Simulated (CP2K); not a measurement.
# GFN2-xTB run of InNH3OF (SMILES [NH2][In]([OH])[F])

What is the energy difference between two shapes of InNH3OF at GFN2-xTB? 

The results are computed with CP2K 2026.2.

4 further runs of the same task are left out: 1 that didn't finish, 3 set aside as unsound or not needed.

### 1 The molecule

InNH3OF has 7 atoms, charge 0, and is taken as a singlet. As SMILES, `[NH2][In]([OH])[F]`. Geometry: a GFN2-xTB relaxation, a rough one for these elements and not checked as a minimum. This is one conformer, not always the lowest.

Bond lengths: N1–In2 2.047 Å, In2–O3 1.937 Å, In2–F4 1.968 Å, N1–H5 1.016 Å, N1–H6 1.016 Å, O3–H7 0.959 Å. Angles: N1–In2–O3 129.6°, N1–In2–F4 121.2°, O3–In2–F4 109.1°, In2–N1–H5 108.7°, In2–N1–H6 108.1°, In2–O3–H7 109.9°, H5–N1–H6 107.8°.

### 2 Energy and gradient at GFN2-xTB

File molecule.inp:

```
&GLOBAL
   PROJECT molecule
   RUN_TYPE ENERGY_FORCE
   PRINT_LEVEL MEDIUM
&END GLOBAL

&FORCE_EVAL
   METHOD QS
   &DFT
      CHARGE 0
      MULTIPLICITY 1
      &QS
         METHOD XTB
         EPS_DEFAULT 1.0E-10
         &XTB
            GFN_TYPE TBLITE
            &TBLITE
               METHOD GFN2
            &END TBLITE
            CHECK_ATOMIC_CHARGES F
         &END XTB
      &END QS
      &POISSON
         PERIODIC NONE
         POISSON_SOLVER ANALYTIC
      &END POISSON
      # SCF settings
      &SCF
         SCF_GUESS ATOMIC
         EPS_SCF 1.0E-07
         MAX_SCF 150
         ADDED_MOS 4
         &DIAGONALIZATION
            ALGORITHM STANDARD
         &END DIAGONALIZATION
         &MIXING
            METHOD DIRECT_P_MIXING
            ALPHA 0.4
         &END MIXING
         &SMEAR ON
            METHOD FERMI_DIRAC
            ELECTRONIC_TEMPERATURE [K] 300
         &END SMEAR
      &END SCF
      # extra output
      &PRINT
         &MOMENTS
            PERIODIC F
            REFERENCE COM
            MAX_MOMENT 1
         &END MOMENTS
         &MO ON
            ENERGIES T
            OCCUPATION_NUMBERS T
            NDIGITS 6
            &EACH
               QS_SCF 0
            &END EACH
            ADD_LAST NUMERIC
         &END MO
         &HIRSHFELD OFF
         &END HIRSHFELD
      &END PRINT
   &END DFT
   &SUBSYS
      &CELL
         ABC [angstrom] 15.8 16 13.7
         PERIODIC NONE
      &END CELL
      &COORD
         UNIT bohr
         N     -1.5403536     2.7147806    -0.8592207
         In     0.2357433    -0.6533539    -0.1754989
         O      3.3658101    -1.3219012     1.6021098
         F     -1.0578876    -3.8377125    -1.5976690
         H     -3.4074975     2.3769731    -1.1560211
         H     -1.3838842     3.8009573     0.7164519
         H      3.7880694    -3.0797623     1.4698857
      &END COORD
      &TOPOLOGY
         &CENTER_COORDINATES
         &END CENTER_COORDINATES
      &END TOPOLOGY
   &END SUBSYS
   # extra output
   &PRINT
      &FORCES ON
      &END FORCES
   &END PRINT
&END FORCE_EVAL
```

Run with:

```sh
$ OMP_NUM_THREADS=1 cp2k.psmp -i molecule.inp -o molecule.out
```

The program printed:

```text
CP2K| version string:                                       CP2K version 2026.2
[...]
 GLOBAL| Method name                                                        CP2K
[...]
 GLOBAL| Run type                                                   ENERGY_FORCE
[...]
                             - Atoms:                                          7
[...]
                             - Spherical basis functions:                     24
[...]
 Number of electrons:                                                         24
[...]
  *** SCF run converged in    18 steps ***
[...]
  Fermi energy:                                                -0.36925698271931
[...]
 TB_DIPOLE| Moment [Debye]         -0.77882569       2.27527427       1.01151906
 TB_DIPOLE| Derivative [a.u.]       0.00000000       0.00000000       0.00000000
[...]
 ENERGY| Total FORCE_EVAL ( QS ) energy [hartree]            -14.495179160524275
 FORCES| Atomic forces [hartree/bohr]
 FORCES|   Atom     x               y               z               |f|
 FORCES|      1  9.92902509E-05 -1.05471486E-04 -1.90719704E-04   2.39492784E-04
 FORCES|      2 -5.61064539E-06  6.42376372E-07  1.54272801E-05   1.64284193E-05
 FORCES|      3  9.24501884E-05 -8.28146959E-05  1.55723884E-05   1.25091209E-04
 FORCES|      4  1.47060480E-05  7.76389942E-05 -2.03716502E-05   8.16032193E-05
 FORCES|      5 -1.68646537E-04  4.24238108E-05  6.32143885E-05   1.85033762E-04
 FORCES|      6 -8.41243666E-06  3.44613095E-05  7.81984490E-05   8.58682035E-05
 FORCES|      7 -2.37768681E-05  3.31196909E-05  3.86788482E-05   5.61988139E-05
 FORCES| Sum    -5.76795556E-17 -1.29230123E-16  6.77897408E-17
 FORCES| Total atomic force                                       1.56916553E-16
[...]
```

Wall time 0.35 s (1 thread of Arm Neoverse V1, shared host).

### 3 The distorted shape

File run.inp:

```
&GLOBAL
    PROJECT run
    RUN_TYPE ENERGY_FORCE
    PRINT_LEVEL MEDIUM
&END GLOBAL

&FORCE_EVAL
    METHOD QUICKSTEP
    &DFT
        CHARGE 0
        MULTIPLICITY 1
        &QS
            METHOD XTB
            EPS_DEFAULT 1.0E-10
            &XTB
                GFN_TYPE TBLITE
                &TBLITE
                    METHOD GFN2
                &END TBLITE
                CHECK_ATOMIC_CHARGES F
            &END XTB
        &END QS
        &POISSON
            PERIODIC NONE
            POISSON_SOLVER ANALYTIC
        &END POISSON
        &SCF
            SCF_GUESS ATOMIC
            EPS_SCF 1.0E-07
            MAX_SCF 150
            ADDED_MOS 4
            &DIAGONALIZATION
                ALGORITHM STANDARD
            &END DIAGONALIZATION
            &MIXING
                METHOD DIRECT_P_MIXING
                ALPHA 0.4
            &END MIXING
            &SMEAR ON
                METHOD FERMI_DIRAC
                ELECTRONIC_TEMPERATURE [K] 300
            &END SMEAR
        &END SCF
        &PRINT
            &MOMENTS
                PERIODIC F
                REFERENCE COM
                MAX_MOMENT 1
            &END MOMENTS
            &MO ON
                ENERGIES T
                OCCUPATION_NUMBERS T
                NDIGITS 6
                &EACH
                    QS_SCF 0
                &END EACH
                ADD_LAST NUMERIC
            &END MO
            &HIRSHFELD OFF
            &END HIRSHFELD
        &END PRINT
    &END DFT
    &SUBSYS
        &CELL
            ABC [angstrom] 15.8 16 13.7
            PERIODIC NONE
        &END CELL
        &COORD
            UNIT bohr
            N     -1.5058585     2.7124902    -0.7464456
            In     0.2310020    -0.6787499    -0.2644350
            O      3.3364438    -1.4082334     1.6366767
            F     -1.0386880    -3.9003059    -1.6241894
            H     -3.3905693     2.3672467    -1.1171116
            H     -1.3704861     3.7217154     0.7345932
            H      3.7995873    -3.0426707     1.4861694
        &END COORD
        &TOPOLOGY
            &CENTER_COORDINATES
            &END CENTER_COORDINATES
        &END TOPOLOGY
    &END SUBSYS
    &PRINT
        &FORCES ON
        &END FORCES
    &END PRINT
&END FORCE_EVAL
```

Run with:

```sh
$ OMP_NUM_THREADS=1 cp2k.psmp -i run.inp -o run.out
```

The program printed:

```text
CP2K| version string:                                       CP2K version 2026.2
[...]
 GLOBAL| Method name                                                        CP2K
[...]
 GLOBAL| Run type                                                   ENERGY_FORCE
[...]
                             - Atoms:                                          7
[...]
                             - Spherical basis functions:                     24
[...]
 Number of electrons:                                                         24
[...]
  *** SCF run converged in    18 steps ***
[...]
  Fermi energy:                                                -0.37127104070941
[...]
 TB_DIPOLE| Moment [Debye]         -0.89002350       2.41348583       0.79786614
 TB_DIPOLE| Derivative [a.u.]       0.00000000       0.00000000       0.00000000
[...]
 ENERGY| Total FORCE_EVAL ( QS ) energy [hartree]            -14.487924343701533
 FORCES| Atomic forces [hartree/bohr]
 FORCES|   Atom     x               y               z               |f|
 FORCES|      1 -1.77314555E-02 -3.52018864E-02 -5.59324797E-02   6.84252848E-02
 FORCES|      2  6.85353351E-03 -4.19534935E-03  6.01055221E-03   1.00348700E-02
 FORCES|      3 -2.07509534E-02  6.17943676E-02  2.57435594E-03   6.52362878E-02
 FORCES|      4 -4.31080107E-04  7.44702456E-04 -9.02610025E-04   1.24704317E-03
 FORCES|      5  1.07863670E-02  3.06070050E-03  2.49455520E-03   1.14863574E-02
 FORCES|      6  5.08640817E-03  3.36815952E-02  5.15721003E-02   6.18061723E-02
 FORCES|      7  1.61871803E-02 -5.98841301E-02 -5.81647398E-03   6.23054188E-02
 FORCES| Sum     1.04083409E-17 -6.93889390E-17  2.60208521E-18
 FORCES| Total atomic force                                       7.02134550E-17
[...]
```

It took 0.3 s on 1 thread of Arm Neoverse V1, shared host.

### 4 What came out

Level: GFN2-xTB.

```
                                                  quantity         value
                                 first shape: total energy  -14.49518 Eh
    first shape: dipole moment (from atomic charges alone)        2.61 D
                                  first shape: HOMO energy     -12.00 eV
                                  first shape: LUMO energy      -9.15 eV
                                first shape: HOMO–LUMO gap       2.85 eV
                     first shape: largest force on an atom    0.012 eV/Å
                             distorted shape: total energy  -14.48792 Eh
distorted shape: dipole moment (from atomic charges alone)        2.69 D
                              distorted shape: HOMO energy     -11.99 eV
                              distorted shape: LUMO energy      -9.21 eV
                            distorted shape: HOMO–LUMO gap       2.79 eV
                 distorted shape: largest force on an atom    3.519 eV/Å
                    energy change with the atoms displaced      0.197 eV
```

**Reading.** With the atoms displaced the energy rises by 0.20 eV (19.0 kJ/mol). The dipole (first shape) comes from point charges on the atoms alone, without atomic dipoles, so it is partial. The dipole (distorted shape) comes from point charges on the atoms alone, without atomic dipoles, so it is partial.
